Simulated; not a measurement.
# NbTe2: what a guessed cell relaxes into, part 2 of 4

Where does this trial cell of NbTe2 go when cell and atoms are let free?

DFT PBE, scalar-relativistic, plane waves, PAW.

**3. Rough relaxation on the coarse mesh**

input.yaml

```yaml
crystal:
  lattice:
    - [4.59329371, 0.0, 0.0]
    - [0.0, 4.59329371, 0.0]
    - [0.0, 0.0, 4.25524881]
  atoms:
    - { symbol: Nb, position: [0.0, 0.0, 0.81856348] }
    - { symbol: Te, position: [0.5, 0.0, 0.80872827] }
    - { symbol: Te, position: [0.0, 0.5, 0.80872827] }
basis:
  ecutwfc: 420
kpoints:
  mp_grid: { grid: [4, 4, 4] }
hamiltonian:
  xc: pbe
scf:
  occupations: { method: gaussian, width: 0.1 }
  lower_state_search: "off"
output:
  forces: true
  stress: true
  eigenvalues: true
relax:
  adjacent_minimum: "off"
  f_tol: 0.04
  max_steps: 70
  cell: { stress_tol: 0.4 }
```

The run is started by

```sh
$ dft run input.yaml --threads 1 --pin off --max-ram 2560MiB --backend cpu --events-out ev --progress --plain --runs-dir out
```

The log of the run:

```text
Warning: RAYON_NUM_THREADS=1 ignored (pool sized by the plan → 1); use --threads N
Engine: dft, x86_64-unknown-linux-gnu
Pseudopotentials: kind: paw
Pseudopotential: Nb, paw, valence charge 13, recommended cutoff 420 eV (normal), Nb.paw
Pseudopotential: Te, paw, valence charge 16, recommended cutoff 420 eV (normal), Te.paw
Functional definition: PBE
  parameter kappa = 0.804
  parameter beta = 0.06672455060314922
  exchange = pbe_x(kappa = kappa, mu = beta*pi^2/3)
  correlation = pbe_c(beta = beta)
Crystal: 3 atoms, lattice volume = 89.779 Å³
Basis set: ecut = 420 eV, 1743 PW (Γ), exchange–correlation on 64×64×60 points (8 copies of the dense FFT grid, shifted against one another)
Bands: 27, of which v1, the nominal top of the filled ones, is band 23 counted from 1 (22 counted from 0)
Symmetry: 8 space group operations
Space group: P4mm (ITA 99), of the structure as read, at distance tolerance 4.5e-5 Å
k-points: 18 of 64 (time reversal used)
Non-local potential: Nb, projectors of the file, l = 0: 3, l = 1: 2, l = 2: 2, l = 3: 1
Non-local potential: Te, projectors of the file, l = 0: 2, l = 1: 2, l = 2: 2, l = 3: 2
PAW form: soft (Blöchl's): semilocal exchange-correlation on the pseudo side does not see the compensation charge
PAW one-centre angular grid: Nb, 590 points (default); XC on 64 Gauss nodes
PAW one-centre angular grid: Te, 590 points (default); XC on 64 Gauss nodes
Initial density: superposition of atomic densities (neutral atoms: chi_scale 0, normalization atom), corrected by the library's trained network
Initial wavefunctions: pseudopotential atomic-orbital guess
Functional: x = pbe(κ = 0.804, μ = 0.2195149727645171), c = pbe(β = 0.06672455060314922)
SCF iter   1: F=—  HF=-18505.861929 eV  |F-HF|=—  |Δ(HF+E_count)|=         —  Δρ=1.31e-2  dr2=3.55e-1  ethr=1.77e-3  ⟨swp⟩=6.4  Hψ=2178  notcnv=0
preconditioner: auto → LDOS  [insulator: Δε(μ)=0.104 eV  Ē_g=7.383 eV  σ=0.100 eV  W_gap=0.51  n_scr=18 (ndim 8)  ℏωp=16.2 eV  f_vac=0.102  D(μ)=2.32/eV (n_scr^D=18)  ε∞_Penn≈5.8  β→1.0]
SCF iter   2: F=—  HF=-18505.822031 eV  |F-HF|=—  |Δ(HF+E_count)|=   3.99e-2  Δρ=9.25e-3  dr2=1.37e-1  ethr=7.89e-4  ⟨swp⟩=2.3  Hψ=802  notcnv=0  defer=3
SCF iter   3: F=—  HF=-18505.806281 eV  |F-HF|=—  |Δ(HF+E_count)|=   1.58e-2  Δρ=1.95e-3  dr2=1.06e-2  ethr=3.04e-4  ⟨swp⟩=2.0  Hψ=564  notcnv=0  defer=3
SCF iter   4: F=—  HF=-18505.805157 eV  |F-HF|=—  |Δ(HF+E_count)|=   1.12e-3  Δρ=4.68e-4  dr2=4.01e-4  ethr=2.36e-5  ⟨swp⟩=2.0  Hψ=575  notcnv=0  defer=3
SCF iter   5: F=—  HF=-18505.805113 eV  |F-HF|=—  |Δ(HF+E_count)|=   4.36e-5  Δρ=2.50e-4  dr2=1.09e-4  ethr=8.91e-7  ⟨swp⟩=2.3  Hψ=714  notcnv=0  defer=3
SCF iter   6: F=—  HF=-18505.805112 eV  |F-HF|=—  |Δ(HF+E_count)|=   1.65e-6  Δρ=1.03e-4  dr2=1.98e-5  ethr=2.41e-7  ⟨swp⟩=1.1  Hψ=484  notcnv=0  defer=3
SCF iter   7: F=—  HF=-18505.805096 eV  |F-HF|=—  |Δ(HF+E_count)|=   1.52e-5  Δρ=2.35e-5  dr2=7.32e-7  ethr=4.40e-8  ⟨swp⟩=2.9  Hψ=885  notcnv=0  defer=3
SCF iter   8: F=—  HF=-18505.805096 eV  |F-HF|=—  |Δ(HF+E_count)|=   1.42e-7  Δρ=7.71e-6  dr2=1.03e-7  ethr=2.22e-10  ⟨swp⟩=7.2  Hψ=2317  notcnv=0
SCF iter   9: F=-18505.805096 eV  HF=-18505.805096 eV  |F-HF|=4.27e-9  |Δ(HF+E_count)|=   5.94e-9  Δρ=2.33e-6  dr2=1.13e-8  ethr=2.22e-10  ⟨swp⟩=4.4  Hψ=1525  notcnv=0
SCF 1 converged in 9 iterations: F = -18505.805096 eV  dr2 = 1.13e-8
relax step   1: F+E_penalty+E_count = -18505.80509649 eV  Δ(F+E_penalty+E_count) = +0.000e0 eV  max|allowed force component| = 3.519e-1 eV/Å  Δτ_max = 0.0000 Å  P = +42.647 GPa  Ω = 89.779 Å³  (9 SCF iters, dr2 threshold 1.00e-7 eV, accepted)
Crystal: 3 atoms, lattice volume = 98.416 Å³
Basis set: ecut = 420 eV, 1915 PW (Γ), exchange–correlation on 64×64×60 points (8 copies of the dense FFT grid, shifted against one another)
Initial density: handed on by an earlier stage of this run
Initial wavefunctions: those handed on with the density
SCF iter   1: F=—  HF=-18508.972773 eV  |F-HF|=—  |Δ(HF+E_count)|=         —  Δρ=3.06e-2  dr2=2.82e0  ethr=3.10e-3  ⟨swp⟩=6.9  Hψ=2263  notcnv=0
preconditioner: auto → LDOS  [metal: Δε(μ)=0.030 eV  Ē_g=7.115 eV  σ=0.100 eV  W_gap=0.17  n_scr=26 (ndim 8)  ℏωp=15.4 eV  f_vac=0.121  D(μ)=4.62/eV (n_scr^D=30)  β→1.0]
SCF iter   2: F=—  HF=-18509.549520 eV  |F-HF|=—  |Δ(HF+E_count)|=   5.77e-1  Δρ=4.57e-2  dr2=5.75e0  ethr=3.10e-3  ⟨swp⟩=3.0  Hψ=929  notcnv=0  defer=3
SCF iter   3: F=—  HF=-18508.849915 eV  |F-HF|=—  |Δ(HF+E_count)|=   7.00e-1  Δρ=2.63e-2  dr2=1.92e0  ethr=3.10e-3  ⟨swp⟩=2.4  Hψ=720  notcnv=0  defer=5
SCF iter   4: F=—  HF=-18508.655778 eV  |F-HF|=—  |Δ(HF+E_count)|=   1.94e-1  Δρ=1.57e-2  dr2=6.62e-1  ethr=3.10e-3  ⟨swp⟩=2.5  Hψ=732  notcnv=0  defer=5
SCF iter   5: F=—  HF=-18508.634838 eV  |F-HF|=—  |Δ(HF+E_count)|=   2.09e-2  Δρ=1.33e-2  dr2=4.98e-1  ethr=1.47e-3  ⟨swp⟩=1.2  Hψ=593  notcnv=0  defer=4
SCF iter   6: F=—  HF=-18508.588809 eV  |F-HF|=—  |Δ(HF+E_count)|=   4.60e-2  Δρ=1.71e-3  dr2=2.59e-3  ethr=1.11e-3  ⟨swp⟩=1.6  Hψ=496  notcnv=0  defer=4
SCF iter   7: F=—  HF=-18508.589250 eV  |F-HF|=—  |Δ(HF+E_count)|=   4.41e-4  Δρ=1.71e-3  dr2=6.77e-3  ethr=5.75e-6  ⟨swp⟩=2.0  Hψ=693  notcnv=0  defer=4
SCF iter   8: F=—  HF=-18508.588701 eV  |F-HF|=—  |Δ(HF+E_count)|=   5.49e-4  Δρ=1.96e-4  dr2=3.00e-5  ethr=5.75e-6  ⟨swp⟩=1.3  Hψ=490  notcnv=0  defer=4
SCF iter   9: F=—  HF=-18508.588661 eV  |F-HF|=—  |Δ(HF+E_count)|=   4.01e-5  Δρ=8.85e-5  dr2=2.50e-5  ethr=6.66e-8  ⟨swp⟩=2.1  Hψ=651  notcnv=0  defer=4
SCF iter  10: F=—  HF=-18508.588659 eV  |F-HF|=—  |Δ(HF+E_count)|=   1.52e-6  Δρ=2.57e-5  dr2=1.88e-6  ethr=5.55e-8  ⟨swp⟩=1.0  Hψ=482  notcnv=0  defer=4
SCF iter  11: F=-18508.588659 eV  HF=-18508.588659 eV  |F-HF|=4.75e-8  |Δ(HF+E_count)|=   9.89e-8  Δρ=8.01e-6  dr2=6.77e-8  ethr=6.67e-10  ⟨swp⟩=4.8  Hψ=2226  notcnv=0
SCF 2 converged in 11 iterations: F = -18508.588659 eV  dr2 = 6.77e-8
relax step   2: F+E_penalty+E_count = -18508.58865897 eV  Δ(F+E_penalty+E_count) = -2.784e0 eV  max|allowed force component| = 1.980e-1 eV/Å  Δτ_max = 0.0068 Å  P = +22.598 GPa  Ω = 98.416 Å³  energy of the carried Pulay correction = -1.778e-3 eV  (11 SCF iters, dr2 threshold 3.00e-7 eV, accepted)
Crystal: 3 atoms, lattice volume = 105.589 Å³
Basis set: ecut = 420 eV, 2065 PW (Γ), exchange–correlation on 64×64×60 points (8 copies of the dense FFT grid, shifted against one another)
SCF iter   1: F=—  HF=-18510.306726 eV  |F-HF|=—  |Δ(HF+E_count)|=         —  Δρ=2.43e-2  dr2=2.00e0  ethr=3.10e-3  ⟨swp⟩=6.8  Hψ=2247  notcnv=0
preconditioner: auto → LDOS  [metal: Δε(μ)=0.035 eV  Ē_g=6.595 eV  σ=0.100 eV  W_gap=0.19  n_scr=26 (ndim 8)  ℏωp=14.9 eV  f_vac=0.122  D(μ)=5.48/eV (n_scr^D=48)  β→1.0]
SCF iter   2: F=—  HF=-18510.409850 eV  |F-HF|=—  |Δ(HF+E_count)|=   1.03e-1  Δρ=3.31e-2  dr2=3.22e0  ethr=3.10e-3  ⟨swp⟩=2.9  Hψ=868  notcnv=0  defer=4
SCF iter   3: F=—  HF=-18510.145585 eV  |F-HF|=—  |Δ(HF+E_count)|=   2.64e-1  Δρ=1.41e-2  dr2=6.07e-1  ethr=3.10e-3  ⟨swp⟩=2.0  Hψ=550  notcnv=0  defer=4
SCF iter   4: F=—  HF=-18510.095931 eV  |F-HF|=—  |Δ(HF+E_count)|=   4.97e-2  Δρ=3.94e-3  dr2=4.17e-2  ethr=1.35e-3  ⟨swp⟩=2.0  Hψ=644  notcnv=0  defer=4
SCF iter   5: F=—  HF=-18510.093832 eV  |F-HF|=—  |Δ(HF+E_count)|=   2.10e-3  Δρ=1.65e-3  dr2=7.10e-3  ethr=9.26e-5  ⟨swp⟩=1.0  Hψ=514  notcnv=0  defer=4
SCF iter   6: F=—  HF=-18510.093179 eV  |F-HF|=—  |Δ(HF+E_count)|=   6.53e-4  Δρ=2.49e-4  dr2=1.59e-4  ethr=1.58e-5  ⟨swp⟩=1.1  Hψ=483  notcnv=0  defer=4
SCF iter   7: F=—  HF=-18510.093103 eV  |F-HF|=—  |Δ(HF+E_count)|=   7.62e-5  Δρ=8.60e-5  dr2=1.25e-5  ethr=3.53e-7  ⟨swp⟩=2.2  Hψ=625  notcnv=0  defer=4
SCF iter   8: F=—  HF=-18510.093103 eV  |F-HF|=—  |Δ(HF+E_count)|=   1.49e-7  Δρ=2.92e-5  dr2=1.19e-6  ethr=2.77e-8  ⟨swp⟩=2.3  Hψ=847  notcnv=0  defer=4
SCF iter   9: F=-18510.093103 eV  HF=-18510.093103 eV  |F-HF|=5.04e-8  |Δ(HF+E_count)|=   8.92e-8  Δρ=1.09e-5  dr2=1.26e-7  ethr=6.67e-10  ⟨swp⟩=7.3  Hψ=2307  notcnv=0
SCF 3 converged in 9 iterations: F = -18510.093103 eV  dr2 = 1.26e-7
relax step   3: F+E_penalty+E_count = -18510.09310289 eV  Δ(F+E_penalty+E_count) = -1.504e0 eV  max|allowed force component| = 4.539e-2 eV/Å  Δτ_max = 0.0080 Å  P = +9.554 GPa  Ω = 105.589 Å³  energy of the carried Pulay correction = -3.136e-3 eV  (9 SCF iters, dr2 threshold 3.00e-7 eV, accepted)
[... from here on, the SCF cycles and remarks between the steps are left out ...]
relax step   4: F+E_penalty+E_count = -18510.66414004 eV  Δ(F+E_penalty+E_count) = -5.710e-1 eV  max|allowed force component| = 4.011e-2 eV/Å  Δτ_max = 0.0114 Å  P = +3.014 GPa  Ω = 107.238 Å³  energy of the carried Pulay correction = -3.435e-3 eV  (7 SCF iters, dr2 threshold 3.00e-7 eV, accepted)
relax step   5: F+E_penalty+E_count = -18510.90313699 eV  Δ(F+E_penalty+E_count) = -2.390e-1 eV  max|allowed force component| = 9.769e-3 eV/Å  Δτ_max = 0.0075 Å  P = +0.299 GPa  Ω = 105.065 Å³  energy of the carried Pulay correction = -3.040e-3 eV  (6 SCF iters, dr2 threshold 3.00e-7 eV, accepted)
relax step   6: F+E_penalty+E_count = -18511.04116041 eV  Δ(F+E_penalty+E_count) = -1.380e-1 eV  max|allowed force component| = 2.064e-2 eV/Å  Δτ_max = 0.0018 Å  P = -0.414 GPa  Ω = 100.937 Å³  energy of the carried Pulay correction = -2.267e-3 eV  (6 SCF iters, dr2 threshold 3.00e-7 eV, accepted)
relax step   7: F+E_penalty+E_count = -18511.22587157 eV  Δ(F+E_penalty+E_count) = -1.847e-1 eV  max|allowed force component| = 1.023e-2 eV/Å  Δτ_max = 0.0105 Å  P = -0.230 GPa  Ω = 96.145 Å³  energy of the carried Pulay correction = -1.327e-3 eV  (7 SCF iters, dr2 threshold 3.00e-7 eV, accepted)
relax step   8: F+E_penalty+E_count = -18511.41890167 eV  Δ(F+E_penalty+E_count) = -1.930e-1 eV  max|allowed force component| = 7.180e-3 eV/Å  Δτ_max = 0.0023 Å  P = +1.259 GPa  Ω = 91.467 Å³  energy of the carried Pulay correction = -3.608e-4 eV  (8 SCF iters, dr2 threshold 3.00e-7 eV, accepted)
relax step   9: F+E_penalty+E_count = -18511.42660711 eV  Δ(F+E_penalty+E_count) = -7.705e-3 eV  max|allowed force component| = 1.051e-2 eV/Å  Δτ_max = 0.0050 Å  P = +1.156 GPa  Ω = 91.177 Å³  energy of the carried Pulay correction = -2.994e-4 eV  (6 SCF iters, dr2 threshold 3.00e-7 eV, accepted)
relax step  10: F+E_penalty+E_count = -18511.42909115 eV  Δ(F+E_penalty+E_count) = -2.484e-3 eV  max|allowed force component| = 7.210e-3 eV/Å  Δτ_max = 0.0006 Å  P = -0.765 GPa  Ω = 93.282 Å³  energy of the carried Pulay correction = -7.414e-4 eV  (6 SCF iters, dr2 threshold 3.00e-7 eV, accepted)
relax step  11: F+E_penalty+E_count = -18511.43452174 eV  Δ(F+E_penalty+E_count) = -5.431e-3 eV  max|allowed force component| = 5.117e-2 eV/Å  Δτ_max = 0.0934 Å  P = -0.088 GPa  Ω = 92.348 Å³  energy of the carried Pulay correction = -5.465e-4 eV  (6 SCF iters, dr2 threshold 3.00e-7 eV, accepted)
relax step  12: F+E_penalty+E_count = -18511.44083939 eV  Δ(F+E_penalty+E_count) = -6.318e-3 eV  max|allowed force component| = 6.913e-2 eV/Å  Δτ_max = 0.0872 Å  P = -0.079 GPa  Ω = 92.054 Å³  energy of the carried Pulay correction = -4.848e-4 eV  (6 SCF iters, dr2 threshold 1.64e-7 eV, accepted)
relax step  13: F+E_penalty+E_count = -18511.44924250 eV  Δ(F+E_penalty+E_count) = -8.403e-3 eV  max|allowed force component| = 2.120e-2 eV/Å  Δτ_max = 0.1318 Å  P = -0.121 GPa  Ω = 91.782 Å³  energy of the carried Pulay correction = -4.275e-4 eV  (6 SCF iters, dr2 threshold 2.99e-7 eV, accepted)
relax step  14: F+E_penalty+E_count = -18511.44805181 eV  Δ(F+E_penalty+E_count) = +1.191e-3 eV  max|allowed force component| = 7.162e-2 eV/Å  Δτ_max = 0.0498 Å  P = -0.162 GPa  Ω = 91.447 Å³  energy of the carried Pulay correction = -3.566e-4 eV  (7 SCF iters, rejected (line search))
relax step  15: F+E_penalty+E_count = -18511.44963269 eV  Δ(F+E_penalty+E_count) = -3.902e-4 eV  max|allowed force component| = 3.039e-3 eV/Å  Δτ_max = 0.0116 Å  P = +0.009 GPa  Ω = 91.521 Å³  energy of the carried Pulay correction = -3.723e-4 eV  (7 SCF iters, accepted)
relax step  16: F+E_penalty+E_count = -18511.48479444 eV  Δ(F+E_penalty+E_count) = -3.516e-2 eV  max|allowed force component| = 3.994e-3 eV/Å  Δτ_max = 0.0000 Å  P = +0.731 GPa  Ω = 91.521 Å³  stress off target by 1.07e0 GPa  SCF on the basis re-selected at this cell (its energy is not comparable with the rows above)  (5 SCF iters)
relax step  17: F+E_penalty+E_count = -18511.48906287 eV  Δ(F+E_penalty+E_count) = -4.268e-3 eV  max|allowed force component| = 9.264e-3 eV/Å  Δτ_max = 0.0368 Å  P = +0.098 GPa  Ω = 92.493 Å³  energy of the carried Pulay correction = -1.495e-4 eV  (6 SCF iters, dr2 threshold 3.00e-7 eV, accepted)
iter 1 solved again at ethr=1.12e-7 eV; its pass at ethr=3.10e-3 eV (dr2=5.03e-5 eV) is discarded
SCF iter   1: F=—  HF=-18511.488772 eV  |F-HF|=—  |Δ(HF+E_count)|=         —  Δρ=1.17e-4  dr2=2.99e-7  ethr=1.12e-7  ⟨swp⟩=4.1  Hψ=3648  notcnv=0
preconditioner: auto → LDOS  [metal: Δε(μ)=0.032 eV  Ē_g=6.303 eV  σ=0.100 eV  W_gap=0.18  n_scr=22 (ndim 8)  ℏωp=15.9 eV  f_vac=0.095  D(μ)=2.96/eV (n_scr^D=22)  β→1.0]
SCF iter   2: F=—  HF=-18511.489215 eV  |F-HF|=—  |Δ(HF+E_count)|=   4.44e-4  Δρ=4.44e-6  dr2=4.05e-8  ethr=6.65e-10  ⟨swp⟩=2.3  Hψ=919  notcnv=0
SCF iter   3: F=—  HF=-18511.489215 eV  |F-HF|=—  |Δ(HF+E_count)|=   2.39e-9  Δρ=2.44e-6  dr2=7.52e-9  ethr=9.01e-11  ⟨swp⟩=2.0  Hψ=863  notcnv=0
SCF iter   4: F=-18511.489215 eV  HF=-18511.489215 eV  |F-HF|=1.71e-10  |Δ(HF+E_count)|=   7.06e-9  Δρ=4.92e-7  dr2=2.71e-10  ethr=4.27e-12  ⟨swp⟩=6.6  Hψ=2121  notcnv=0
SCF 18 converged in 4 iterations: F = -18511.489215 eV  dr2 = 2.71e-10
relax step  18: F+E_penalty+E_count = -18511.48921533 eV  Δ(F+E_penalty+E_count) = -1.525e-4 eV  max|allowed force component| = 9.231e-3 eV/Å  Δτ_max = 0.0000 Å  P = +0.097 GPa  Ω = 92.493 Å³  stress off target by 1.23e-1 GPa  SCF on the basis re-selected at this cell (its energy is not comparable with the rows above)  (4 SCF iters)
basis re-selected at this cell: Δ(F+E_penalty+E_count) = -1.525e-4 eV, ΔP = -0.001 GPa vs the last step (what re-selecting the basis moved, of the pressure what is left beyond the Pulay correction that the steps carried, after the strain that the cell walked since its last selection, with what the two solves' SCF thresholds leave and, on support functions, any second-order correction that the steps lacked; it is no measure of the basis error at this ecutwfc). This SCF's stress stands 1.23e-1 GPa from its target on what of the cell is left free (relax.cell.stress_tol is 4.00e-1 GPa) and its largest allowed force component is 9.23e-3 eV/Å (relax.f_tol is 4.00e-2 eV/Å): within both
SCF converged after 4 iterations
Free energy (F): -18511.489215 eV
Harris-Foulkes:  -18511.489215 eV  (|F-HF|=1.71e-10)
Internal energy: -18511.474406 eV  (E = F + TS)
E sigma→0 (E₀):  -18511.481811 eV
Entropy (-TS):   -0.014809 eV (-4.936 meV/atom)
Fermi energy:    9.799856 eV
--- Per-component energies (eV) ---
  E_band       = -683.620918
  E_kinetic    = 752.819633
  E_local      = -3867.487738  (includes V_loc(G=0)·N_el)
  E_nonlocal   = -499.354059
  E_hartree    = 2108.552780
  E_xc         = -422.243173
  E_vxc        = -418.763296  (∫ρ·V_xc dr)
  E_paw        = -12398.597415  (= ΣΔE_a)
  E_vpaw       = -867.941413  (= ΣTr[D̂ρ^β])
  E_aug_tail   = -0.000345  (compensation charges beyond the density's cutoff)
  E_ewald      = -4185.164089
  E_smearing   = -0.014809  (= −TS)
  E_closure    = 0.000000  (closes the sum)
  Σ components = -18511.489215   (vs F -18511.489215, Δ=0.00e0)
--- Forces (eV/Å), atoms counted from 1 ---
  atom   1  Nb     0.00000000     0.00000000    -0.00923126
  atom   2  Te    -0.00000000    -0.00000000     0.00461457
  atom   3  Te     0.00000000     0.00000000     0.00461457
  max |Σ_I F_I| component: 2.12e-6 eV/Å
--- Stress (GPa, compression-positive) ---
        0.122677       0.000000      -0.000000
        0.000000       0.122677      -0.000000
       -0.000000      -0.000000       0.044752
  P = ⅓ Tr σ = 0.0967 GPa (0.967 kbar)
--- Band table (eV; the first three rows and the last of 18) ---
  k-point 0: bands = ["-45.7568", "-27.4273", "-27.4247", "-27.3337", "-27.3337", "-27.3279", "-27.3279", "-27.2815", "-27.2808", "-27.2613", "-27.2512", "-21.9726", "-21.9726", "-21.3429", "-3.1340", "-2.1913", "5.5200", "5.5200", "7.5515", "8.2705", "8.2705", "8.6441", "10.1689", "11.2362", "11.2362", "11.3311", "12.8040"]
  k-point 1: bands = ["-45.7369", "-27.3834", "-27.3807", "-27.3458", "-27.3458", "-27.3404", "-27.3404", "-27.2802", "-27.2794", "-27.2601", "-27.2502", "-21.9491", "-21.9491", "-21.5620", "-2.3153", "-1.3946", "6.1029", "6.1029", "7.1107", "8.3399", "8.8286", "8.8286", "9.0023", "10.1675", "10.1675", "10.2370", "10.9642"]
  k-point 2: bands = ["-45.7170", "-27.3579", "-27.3579", "-27.3529", "-27.3529", "-27.3397", "-27.3370", "-27.2785", "-27.2775", "-27.2590", "-27.2492", "-21.9256", "-21.9256", "-21.7743", "-0.9974", "-0.1172", "4.1744", "5.2628", "6.9181", "6.9181", "8.7239", "8.7239", "9.4200", "10.1357", "10.1357", "10.9888", "12.0824"]
  k-point 17: bands = ["-45.7165", "-27.3586", "-27.3569", "-27.3538", "-27.3514", "-27.3432", "-27.3432", "-27.2840", "-27.2840", "-27.2542", "-27.2542", "-21.9100", "-21.9100", "-21.7737", "-0.2057", "-0.2057", "4.4431", "4.4431", "5.3787", "6.4198", "6.6254", "9.7710", "9.7710", "10.4792", "10.8728", "11.1393", "13.0191"]
--- Relaxed structure (16 steps of the walk, 15 accepted, 2 SCFs on fresh bases) ---
  F+E_penalty+E_count = -18511.48921533 eV   max|allowed force component| = 9.231e-3 eV/Å   (the final SCF, on the basis selected at the relaxed cell)
  cell:  # Å, volume = 92.4927 Å³
    - [5.471979157761252, -1.5805087037566904e-33, -9.285488634570556e-33]
    - [-1.5805087037566904e-33, 5.471979157761252, 0.0]
    - [-8.602120168475986e-33, 0.0, 3.089005895813297]
  atoms:
    - { symbol: Nb, position: [1.27578236036712e-33, 0.0, 0.8849755817112938] }
    - { symbol: Te, position: [0.49999999999999994, 2.1382117680737565e-50, 0.7755222191443528] }
    - { symbol: Te, position: [-1.262242732441279e-33, 0.49999999999999994, 0.7755222191443528] }
```

Run time: 25 s. Hardware: 1 thread of AMD EPYC 9R45 (Zen 5), shared host; peak memory 0.43 GiB.

The steps of the relaxation:

```
step  energy from step 1 (eV/cell)  largest force component (eV/Å)  pressure (GPa)  volume (Å³)
   1                        0.0000                          0.3519           42.65        89.78
   2                       -2.7836                          0.1980           22.60        98.42
   3                       -4.2880                          0.0454            9.55       105.59
   4                       -4.8590                          0.0401            3.01       107.24
   5                       -5.0980                          0.0098            0.30       105.06
   6                       -5.2361                          0.0206           -0.41       100.94
   7                       -5.4208                          0.0102           -0.23        96.15
   8                       -5.6138                          0.0072            1.26        91.47
   9                       -5.6215                          0.0105            1.16        91.18
  10                       -5.6240                          0.0072           -0.77        93.28
  11                       -5.6294                          0.0512           -0.09        92.35
  12                       -5.6357                          0.0691           -0.08        92.05
  13                       -5.6441                          0.0212           -0.12        91.78
  14                       -5.6430                          0.0716           -0.16        91.45
  15                       -5.6445                          0.0030            0.01        91.52
  16                       -5.6797                          0.0040            0.73        91.52
  17                       -5.6840                          0.0093            0.10        92.49
  18                       -5.6841                          0.0092            0.10        92.49
```

Step 1 is the start. Steps 16, 18 each repeat the geometry before them on a plane-wave basis chosen anew, so the energy can jump there without any move. Step 14 was tried and not accepted.

|  | before | after | change |
| --- | --- | --- | --- |
| a (Å) | 4.593 | 5.472 | +19.1 % |
| b (Å) | 4.593 | 5.472 | +19.1 % |
| c (Å) | 4.255 | 3.089 | -27.4 % |
| volume (Å³/atom) | 29.93 | 30.83 | +3.0 % |
| shortest distance (Å) | 2.297 | 2.757 | +20.0 % |
| space group (0.01 Å) | P4mm | P4mm | same |

The run keeps the 8 symmetry operations of the start, so it could not have lowered the symmetry.

[end of part 2 of 4]
